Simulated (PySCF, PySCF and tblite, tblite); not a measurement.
# C₆H₈FN: conformers and averaged spectra, part 2 of 3

PySCF and tblite. Atoms count from 0.

## (8) Shieldings, conformer 3: KT3/pcSseg-1 in dimethylsulfoxide

Job settings and geometry (Å):

```
{"job": {"xc": "KT3", "basis": "pcSseg-1", "solvent": "dimethylsulfoxide", "kind": "nmr", "pop": false}, "charge": 0, "multiplicity": 1}
C     -2.091681    -0.508641    -0.634947
C     -0.858819    -0.096377    -0.388914
C     -0.494422     1.353200    -0.206684
N      0.335537     1.568553     0.953778
C      1.273569     0.756045     1.148013
C      1.577549    -0.393081     0.231061
C      0.273522    -1.076838    -0.194232
F     -0.076591    -1.997022     0.784391
H     -2.326352    -1.555152    -0.730230
H     -2.908624     0.183735    -0.739490
H     -1.391030     1.966276    -0.095723
H      0.050541     1.702726    -1.095110
H      1.893815     0.905866     2.021568
H      2.069277     0.000048    -0.664160
H      2.236110    -1.122680     0.701233
H      0.430000    -1.677712    -1.101965
```

The program printed:

```text
coarse grid: 13624 points
cycle   1  E = -393.6453185748  dE =  9.684e-01  |g| = 7.346e-01  |ddm| = 3.718e+00
cycle   2  E = -393.4820868416  dE =  1.632e-01  |g| = 1.209e+00  |ddm| = 1.929e+00
cycle   3  E = -393.7400816539  dE = -2.580e-01  |g| = 2.029e-01  |ddm| = 1.345e+00
cycle   4  E = -393.7490331200  dE = -8.951e-03  |g| = 6.854e-02  |ddm| = 2.079e-01
cycle   5  E = -393.7499449876  dE = -9.119e-04  |g| = 2.800e-02  |ddm| = 7.185e-02
cycle   6  E = -393.7500999595  dE = -1.550e-04  |g| = 6.776e-03  |ddm| = 2.699e-02
cycle   7  E = -393.7501079149  dE = -7.955e-06  |g| = 3.212e-03  |ddm| = 7.913e-03
cycle   8  E = -393.7501105757  dE = -2.661e-06  |g| = 6.462e-04  |ddm| = 2.827e-03
final grid: 132824 points
cycle   9  E = -393.7773006010  dE = -2.412e-04  |g| = 2.271e-02  |ddm| = 7.362e-02
cycle  10  E = -393.7771296116  dE =  1.710e-04  |g| = 4.000e-02  |ddm| = 5.276e-02
cycle  11  E = -393.7773727653  dE = -2.432e-04  |g| = 2.930e-03  |ddm| = 3.622e-02
cycle  12  E = -393.7773746892  dE = -1.924e-06  |g| = 1.037e-03  |ddm| = 2.913e-03
cycle  13  E = -393.7773749131  dE = -2.239e-07  |g| = 3.330e-04  |ddm| = 1.023e-03
cycle  14  E = -393.7773749395  dE = -2.641e-08  |g| = 7.742e-05  |ddm| = 3.606e-04
cycle  15  E = -393.7773749405  dE = -9.267e-10  |g| = 4.462e-05  |ddm| = 8.420e-05
cycle  16  E = -393.7773749410  dE = -4.893e-10  |g| = 4.609e-06  |ddm| = 3.631e-05
converged SCF energy = -393.7773749410

GIAO shielding tensors (ppm)
atom      isotropic    diamagn.    paramagn.     s11        s22        s33       span
  0 C       73.335     250.488    -177.154    -23.778     83.959    159.823    183.601
  1 C       44.013     263.876    -219.862    -61.826     41.247    152.619    214.445
  2 C      127.918     247.675    -119.756    116.315    121.630    145.810     29.496
  3 N      -76.764     329.912    -406.676   -371.876   -108.045    249.629    621.505
  4 C       23.895     252.898    -229.004    -80.091     25.393    126.383    206.474
  5 C      148.012     253.109    -105.097    129.563    145.089    169.383     39.819
  6 C       95.432     242.455    -147.023     63.689     79.497    143.108     79.419
  7 F      341.793     477.486    -135.694    256.849    372.817    395.712    138.863
  8 H       26.167      30.784      -4.617     23.182     24.627     30.691      7.509
  9 H       26.048      30.497      -4.450     23.247     25.378     29.517      6.270
 10 H       26.942      30.665      -3.724     23.520     27.221     30.083      6.563
 11 H       27.475      29.841      -2.366     24.868     25.797     31.759      6.890
 12 H       23.633      29.276      -5.643     21.247     23.172     26.481      5.234
 13 H       29.226      30.101      -0.875     25.995     26.898     34.786      8.791
 14 H       28.849      29.771      -0.922     25.868     27.852     32.829      6.961
 15 H       25.891      30.480      -4.589     23.955     24.821     28.897      4.942
```

It took 15 s on 1 thread of Arm Neoverse V2, shared host; peak memory 0.86 GiB.

This run: HOMO -5.73 eV, LUMO -1.22 eV; dipole 3.09 D.

## (9) Single-point energy, conformer 3: B3LYP/def2-SVP in dimethylsulfoxide

Changed since step 8:

```diff
@@ -1,2 +1,2 @@
-{"job": {"xc": "KT3", "basis": "pcSseg-1", "solvent": "dimethylsulfoxide", "kind": "nmr", "pop": false}, "charge": 0, "multiplicity": 1}
+{"job": {"xc": "B3LYP", "basis": "def2-SVP", "solvent": "dimethylsulfoxide", "kind": "sp"}, "charge": 0, "multiplicity": 1}
 C     -2.091681    -0.508641    -0.634947
```

The program printed:

```text
coarse grid: 13624 points
cycle   1  E = -387.5773195934  dE =  1.062e+00  |g| = 6.045e-01  |ddm| = 4.368e+00
cycle   2  E = -387.5147343497  dE =  6.259e-02  |g| = 8.549e-01  |ddm| = 1.545e+00
cycle   3  E = -387.6474801298  dE = -1.327e-01  |g| = 1.149e-01  |ddm| = 9.293e-01
cycle   4  E = -387.6502519265  dE = -2.772e-03  |g| = 4.452e-02  |ddm| = 1.432e-01
cycle   5  E = -387.6506590302  dE = -4.071e-04  |g| = 1.470e-02  |ddm| = 4.729e-02
cycle   6  E = -387.6507007024  dE = -4.167e-05  |g| = 4.247e-03  |ddm| = 1.692e-02
cycle   7  E = -387.6507043580  dE = -3.656e-06  |g| = 1.180e-03  |ddm| = 5.104e-03
final grid: 132824 points
cycle   8  E = -387.7173774438  dE = -4.046e-05  |g| = 6.267e-03  |ddm| = 3.772e-02
cycle   9  E = -387.7173687964  dE =  8.647e-06  |g| = 9.086e-03  |ddm| = 1.672e-02
cycle  10  E = -387.7173866009  dE = -1.780e-05  |g| = 1.155e-03  |ddm| = 9.900e-03
cycle  11  E = -387.7173869161  dE = -3.152e-07  |g| = 2.243e-04  |ddm| = 1.207e-03
cycle  12  E = -387.7173869256  dE = -9.507e-09  |g| = 1.236e-04  |ddm| = 3.114e-04
cycle  13  E = -387.7173869287  dE = -3.110e-09  |g| = 2.177e-05  |ddm| = 1.282e-04
cycle  14  E = -387.7173869288  dE = -7.003e-11  |g| = 1.266e-05  |ddm| = 2.804e-05
converged SCF energy = -387.7173869288
```

Wall time 8.1 s (1 thread of Arm Neoverse V2, shared host); peak memory 0.74 GiB.

Key values: HOMO -6.56 eV, LUMO -0.25 eV; dipole 3.12 D.

## (10) Couplings, conformer 1: B3LYP/pcJ-1+6-31G*

Job settings and geometry (Å):

```
{"job": {"xc": "B3LYP", "basis": {"default": "6-31G*", "H": "pcJ-1", "F": "pcJ-1"}, "nuclei": ["H", "F", "P", "Si", "B"], "kind": "j"}, "charge": 0, "multiplicity": 1}
C     -1.501435     1.552909    -0.064833
C     -0.808311     0.448220     0.145986
C     -1.144823    -0.890381    -0.458230
N     -0.024901    -1.648605    -0.946441
C      1.153574    -1.292268    -0.710846
C      1.594989    -0.095346     0.083833
C      0.447243     0.390497     0.969801
F      0.767530     1.618844     1.513168
H     -1.218150     2.488849     0.384770
H     -2.382553     1.555310    -0.683058
H     -1.836438    -0.769487    -1.296775
H     -1.649825    -1.523135     0.283251
H      1.940028    -1.909640    -1.130407
H      2.476016    -0.335657     0.681843
H      1.869629     0.707955    -0.607565
H      0.309830    -0.289121     1.824091
```

The program printed:

```text
coarse grid: 13624 points
cycle   1  E = -387.9795931579  dE =  1.143e+00  |g| = 6.167e-01  |ddm| = 3.660e+00
cycle   2  E = -387.9072395744  dE =  7.235e-02  |g| = 9.050e-01  |ddm| = 1.235e+00
cycle   3  E = -388.0528176026  dE = -1.456e-01  |g| = 1.482e-01  |ddm| = 7.423e-01
cycle   4  E = -388.0574341985  dE = -4.617e-03  |g| = 5.464e-02  |ddm| = 1.689e-01
cycle   5  E = -388.0580560046  dE = -6.218e-04  |g| = 1.770e-02  |ddm| = 5.570e-02
cycle   6  E = -388.0581117548  dE = -5.575e-05  |g| = 5.565e-03  |ddm| = 1.801e-02
cycle   7  E = -388.0581176641  dE = -5.909e-06  |g| = 1.780e-03  |ddm| = 5.884e-03
final grid: 132824 points
cycle   8  E = -388.0138064081  dE = -6.843e-05  |g| = 8.070e-03  |ddm| = 2.618e-02
cycle   9  E = -388.0137843881  dE =  2.202e-05  |g| = 1.297e-02  |ddm| = 1.915e-02
cycle  10  E = -388.0138212012  dE = -3.681e-05  |g| = 1.846e-03  |ddm| = 1.206e-02
cycle  11  E = -388.0138220194  dE = -8.181e-07  |g| = 3.616e-04  |ddm| = 1.724e-03
cycle  12  E = -388.0138220429  dE = -2.352e-08  |g| = 2.028e-04  |ddm| = 4.366e-04
cycle  13  E = -388.0138220501  dE = -7.204e-09  |g| = 4.310e-05  |ddm| = 1.677e-04
cycle  14  E = -388.0138220504  dE = -3.399e-10  |g| = 2.000e-05  |ddm| = 4.800e-05
converged SCF energy = -388.0138220504

Indirect spin-spin couplings (Hz)
  i      j    bonds     total        FC       PSO       DSO        SD
  7 F    8 H    4      2.645     2.549    -1.242     1.355    -0.018
  7 F    9 H    4      3.155     3.883     0.732    -1.356    -0.105
  7 F   10 H    4      5.977     6.433     0.822    -1.342     0.063
  7 F   11 H    4     -0.895    -0.777     0.803    -1.042     0.122
  7 F   12 H    4      8.866     9.131     0.963    -1.311     0.083
  7 F   13 H    3      0.949    -0.127     1.597    -0.234    -0.287
  7 F   14 H    3     16.366    15.421     1.217     0.284    -0.555
  7 F   15 H    2     58.375    54.402     8.234    -0.676    -3.585
  8 H    9 H    2     -0.626     0.055     2.604    -3.286         -
  8 H   10 H    4     -1.110    -0.512     0.927    -1.525         -
  8 H   11 H    4     -3.441    -2.882     0.990    -1.550         -
  8 H   12 H    6     -0.463    -0.060     0.834    -1.237         -
  8 H   15 H    4     -2.988    -2.596     0.825    -1.217         -
  9 H   10 H    4     -0.275    -0.740    -1.143     1.608         -
  9 H   11 H    4     -3.036    -2.820     0.392    -0.607         -
  9 H   12 H    6     -0.527    -0.128     0.775    -1.174         -
  9 H   13 H    5      0.218     0.682     1.020    -1.484         -
  9 H   15 H    4     -2.925    -2.351     1.068    -1.641         -
 10 H   11 H    2    -22.335   -22.103     1.609    -1.841         -
 10 H   12 H    4     -3.627    -2.990     1.179    -1.816         -
 10 H   14 H    5      3.166     3.459     0.547    -0.840         -
 10 H   15 H    4     -1.071    -0.576     1.101    -1.596         -
 11 H   12 H    4     -4.914    -4.285     1.180    -1.809         -
 11 H   13 H    5      1.900     2.279     0.803    -1.182         -
 11 H   14 H    5      5.489     6.012     1.134    -1.657         -
 11 H   15 H    4     -1.344    -1.698    -0.836     1.190         -
 12 H   13 H    3      4.431     4.348     0.130    -0.047         -
 12 H   14 H    3      1.225     1.473     0.669    -0.916         -
 12 H   15 H    4     -0.989    -0.617     0.793    -1.165         -
 13 H   14 H    2    -18.195   -17.986     1.656    -1.865         -
 13 H   15 H    3      6.721     6.614    -0.165     0.271         -
 14 H   15 H    3     10.400    11.248     1.728    -2.576         -
```

Run time: 31 s. Hardware: 1 thread of Arm Neoverse V2, shared host; peak memory 0.97 GiB.

This run: HOMO -6.63 eV, LUMO -0.09 eV; dipole 0.42 D.

## (11) Couplings, conformer 2: B3LYP/pcJ-1+6-31G*

Job settings and geometry (Å):

```
{"job": {"xc": "B3LYP", "basis": {"default": "6-31G*", "H": "pcJ-1", "F": "pcJ-1"}, "nuclei": ["H", "F", "P", "Si", "B"], "kind": "j"}, "charge": 0, "multiplicity": 1}
C     -1.385248    -0.644840     1.540625
C     -0.768230    -0.364936     0.405929
C     -0.213793    -1.394256    -0.537440
N      1.122791    -1.125549    -0.998775
C      1.644295     0.003846    -0.850026
C      1.032395     1.215552    -0.198833
C     -0.478211     1.041642    -0.039423
F     -1.081008     1.273466    -1.269250
H     -1.756489     0.128714     2.192173
H     -1.549171    -1.660744     1.856869
H     -0.844053    -1.450180    -1.434319
H     -0.206867    -2.387030    -0.079651
H      2.653643     0.125882    -1.227493
H      1.487795     1.356534     0.785033
H      1.240288     2.103747    -0.799685
H     -0.905735     1.787097     0.642856
```

The program printed:

```text
coarse grid: 13624 points
cycle   1  E = -387.9794668229  dE =  1.133e+00  |g| = 6.157e-01  |ddm| = 3.662e+00
cycle   2  E = -387.9129318593  dE =  6.653e-02  |g| = 8.946e-01  |ddm| = 1.216e+00
cycle   3  E = -388.0522554947  dE = -1.393e-01  |g| = 1.458e-01  |ddm| = 7.312e-01
cycle   4  E = -388.0564927125  dE = -4.237e-03  |g| = 5.838e-02  |ddm| = 1.631e-01
cycle   5  E = -388.0571935697  dE = -7.009e-04  |g| = 1.910e-02  |ddm| = 5.824e-02
cycle   6  E = -388.0572611728  dE = -6.760e-05  |g| = 5.046e-03  |ddm| = 1.866e-02
cycle   7  E = -388.0572662645  dE = -5.092e-06  |g| = 1.294e-03  |ddm| = 5.468e-03
final grid: 132824 points
cycle   8  E = -388.0129720824  dE = -6.661e-05  |g| = 8.160e-03  |ddm| = 2.285e-02
cycle   9  E = -388.0129553615  dE =  1.672e-05  |g| = 1.228e-02  |ddm| = 1.839e-02
cycle  10  E = -388.0129869378  dE = -3.158e-05  |g| = 1.713e-03  |ddm| = 1.114e-02
cycle  11  E = -388.0129876142  dE = -6.764e-07  |g| = 3.921e-04  |ddm| = 1.562e-03
cycle  12  E = -388.0129876453  dE = -3.110e-08  |g| = 2.018e-04  |ddm| = 4.652e-04
cycle  13  E = -388.0129876531  dE = -7.817e-09  |g| = 3.333e-05  |ddm| = 1.760e-04
cycle  14  E = -388.0129876533  dE = -1.504e-10  |g| = 2.021e-05  |ddm| = 4.048e-05
converged SCF energy = -388.0129876533

Indirect spin-spin couplings (Hz)
  i      j    bonds     total        FC       PSO       DSO        SD
  7 F    8 H    4     -4.732    -3.441     0.437    -0.704    -1.024
  7 F    9 H    4     -0.470    -0.580     0.979    -1.268     0.400
  7 F   10 H    4     -2.203    -2.415    -0.802     1.051    -0.038
  7 F   11 H    4      0.892     1.189     1.219    -1.355    -0.161
  7 F   13 H    3     38.114    39.815     0.355    -1.844    -0.212
  7 F   14 H    3     14.605    13.485     1.238     0.402    -0.520
  7 F   15 H    2     58.390    54.187     8.563    -0.656    -3.703
  8 H    9 H    2     -0.310     0.382     2.679    -3.371         -
  8 H   10 H    4     -3.369    -2.803     1.017    -1.583         -
  8 H   11 H    4     -1.141    -0.530     0.957    -1.568         -
  8 H   12 H    6     -0.613    -0.219     0.806    -1.200         -
  8 H   14 H    5     -0.466    -0.165     0.709    -1.011         -
  9 H   10 H    4     -3.148    -2.893     0.463    -0.718         -
  9 H   11 H    4     -0.254    -0.725    -1.147     1.618         -
  9 H   12 H    6     -0.658    -0.263     0.768    -1.162         -
  9 H   13 H    5     -0.456    -0.171     0.468    -0.753         -
  9 H   14 H    5     -0.519    -0.052     1.003    -1.470         -
  9 H   15 H    4     -0.872    -0.286     0.932    -1.519         -
 10 H   11 H    2    -21.434   -21.197     1.559    -1.796         -
 10 H   12 H    4     -5.127    -4.507     1.136    -1.756         -
 10 H   13 H    5      4.836     5.373     1.160    -1.696         -
 10 H   14 H    5      1.947     2.298     0.793    -1.144         -
 10 H   15 H    4     -1.001    -0.512     1.154    -1.643         -
 11 H   12 H    4     -3.364    -2.720     1.186    -1.830         -
 11 H   13 H    5      2.614     2.969     0.691    -1.045         -
 11 H   14 H    5     -0.179     0.404     1.221    -1.804         -
 11 H   15 H    4      0.450     1.015     1.228    -1.793         -
 12 H   13 H    3      1.311     1.502     0.608    -0.798         -
 12 H   14 H    3      3.623     3.546     0.125    -0.049         -
 12 H   15 H    4      1.115     1.629     1.257    -1.771         -
 13 H   14 H    2    -19.738   -19.508     1.749    -1.979         -
 13 H   15 H    3      4.284     4.127    -0.176     0.333         -
 14 H   15 H    3      1.871     2.021     0.352    -0.501         -
```

Wall time 34 s (1 thread of Arm Neoverse V2, shared host); peak memory 0.97 GiB.

This run: HOMO -6.47 eV, LUMO -0.08 eV; dipole 2.35 D.

## (12) Couplings, conformer 3: B3LYP/pcJ-1+6-31G*

Job settings and geometry (Å):

```
{"job": {"xc": "B3LYP", "basis": {"default": "6-31G*", "H": "pcJ-1", "F": "pcJ-1"}, "nuclei": ["H", "F", "P", "Si", "B"], "kind": "j"}, "charge": 0, "multiplicity": 1}
C     -2.091681    -0.508641    -0.634947
C     -0.858819    -0.096377    -0.388914
C     -0.494422     1.353200    -0.206684
N      0.335537     1.568553     0.953778
C      1.273569     0.756045     1.148013
C      1.577549    -0.393081     0.231061
C      0.273522    -1.076838    -0.194232
F     -0.076591    -1.997022     0.784391
H     -2.326352    -1.555152    -0.730230
H     -2.908624     0.183735    -0.739490
H     -1.391030     1.966276    -0.095723
H      0.050541     1.702726    -1.095110
H      1.893815     0.905866     2.021568
H      2.069277     0.000048    -0.664160
H      2.236110    -1.122680     0.701233
H      0.430000    -1.677712    -1.101965
```

The program printed:

```text
coarse grid: 13624 points
cycle   1  E = -387.9697753602  dE =  1.132e+00  |g| = 6.300e-01  |ddm| = 3.650e+00
cycle   2  E = -387.8895497327  dE =  8.023e-02  |g| = 9.403e-01  |ddm| = 1.278e+00
cycle   3  E = -388.0465364861  dE = -1.570e-01  |g| = 1.461e-01  |ddm| = 7.719e-01
cycle   4  E = -388.0508826660  dE = -4.346e-03  |g| = 5.873e-02  |ddm| = 1.632e-01
cycle   5  E = -388.0515829512  dE = -7.003e-04  |g| = 1.951e-02  |ddm| = 5.660e-02
cycle   6  E = -388.0516526582  dE = -6.971e-05  |g| = 5.441e-03  |ddm| = 1.912e-02
cycle   7  E = -388.0516583394  dE = -5.681e-06  |g| = 1.832e-03  |ddm| = 5.892e-03
final grid: 132824 points
cycle   8  E = -388.0069663115  dE = -6.722e-05  |g| = 8.069e-03  |ddm| = 2.868e-02
cycle   9  E = -388.0069448769  dE =  2.143e-05  |g| = 1.276e-02  |ddm| = 1.891e-02
cycle  10  E = -388.0069812145  dE = -3.634e-05  |g| = 1.880e-03  |ddm| = 1.183e-02
cycle  11  E = -388.0069820782  dE = -8.637e-07  |g| = 3.634e-04  |ddm| = 1.722e-03
cycle  12  E = -388.0069821021  dE = -2.396e-08  |g| = 2.057e-04  |ddm| = 4.195e-04
cycle  13  E = -388.0069821098  dE = -7.628e-09  |g| = 4.243e-05  |ddm| = 1.743e-04
cycle  14  E = -388.0069821101  dE = -3.015e-10  |g| = 2.233e-05  |ddm| = 4.800e-05
converged SCF energy = -388.0069821101

Indirect spin-spin couplings (Hz)
  i      j    bonds     total        FC       PSO       DSO        SD
  7 F    8 H    4     -3.508    -4.242    -0.168     0.736     0.166
  7 F    9 H    4     -5.632    -5.205     0.465    -1.225     0.333
  7 F   10 H    4     -0.249     0.075     0.947    -1.138    -0.134
  7 F   11 H    4     -6.398    -6.007     0.985    -1.347    -0.030
  7 F   13 H    3     37.023    38.615     0.400    -1.781    -0.211
  7 F   14 H    3     20.190    18.993     1.395     0.481    -0.678
  7 F   15 H    2     57.234    53.962     7.940    -0.634    -4.034
  8 H    9 H    2     -0.680     0.021     2.628    -3.329         -
  8 H   10 H    4     -1.227    -0.615     0.938    -1.550         -
  8 H   11 H    4     -4.276    -3.706     1.002    -1.572         -
  8 H   12 H    6     -0.614    -0.233     0.823    -1.204         -
  8 H   14 H    5     -0.198     0.097     0.827    -1.122         -
  8 H   15 H    4     -2.194    -2.349    -0.567     0.721         -
  9 H   10 H    4     -0.446    -0.938    -1.207     1.699         -
  9 H   11 H    4     -3.683    -3.432     0.451    -0.702         -
  9 H   12 H    6     -0.619    -0.221     0.787    -1.184         -
  9 H   13 H    5     -0.367     0.005     0.757    -1.129         -
  9 H   14 H    5      0.254     0.710     0.989    -1.445         -
  9 H   15 H    4     -3.219    -2.653     0.952    -1.518         -
 10 H   11 H    2    -17.032   -16.767     1.624    -1.889         -
 10 H   12 H    4     -1.823    -1.140     1.268    -1.951         -
 10 H   13 H    5     -0.265     0.188     0.968    -1.421         -
 10 H   14 H    5     -0.850    -0.249     1.258    -1.859         -
 10 H   15 H    4     -0.812    -0.288     1.151    -1.675         -
 11 H   12 H    4     -5.547    -4.888     1.151    -1.810         -
 11 H   13 H    5      4.612     4.126    -1.172     1.658         -
 11 H   15 H    4     -2.270    -2.182     0.132    -0.220         -
 12 H   13 H    3      1.485     1.997     1.130    -1.642         -
 12 H   14 H    3      4.995     4.867    -0.029     0.158         -
 12 H   15 H    4      0.479     1.018     1.303    -1.843         -
 13 H   14 H    2    -16.683   -16.420     1.734    -1.997         -
 13 H   15 H    3      6.609     6.392    -0.329     0.546         -
 14 H   15 H    3      0.995     1.173     0.407    -0.585         -
```

Wall time 32 s (1 thread of Arm Neoverse V2, shared host); peak memory 0.97 GiB.

This run: HOMO -6.46 eV, LUMO -0.20 eV; dipole 2.40 D.

[end of part 2 of 3]
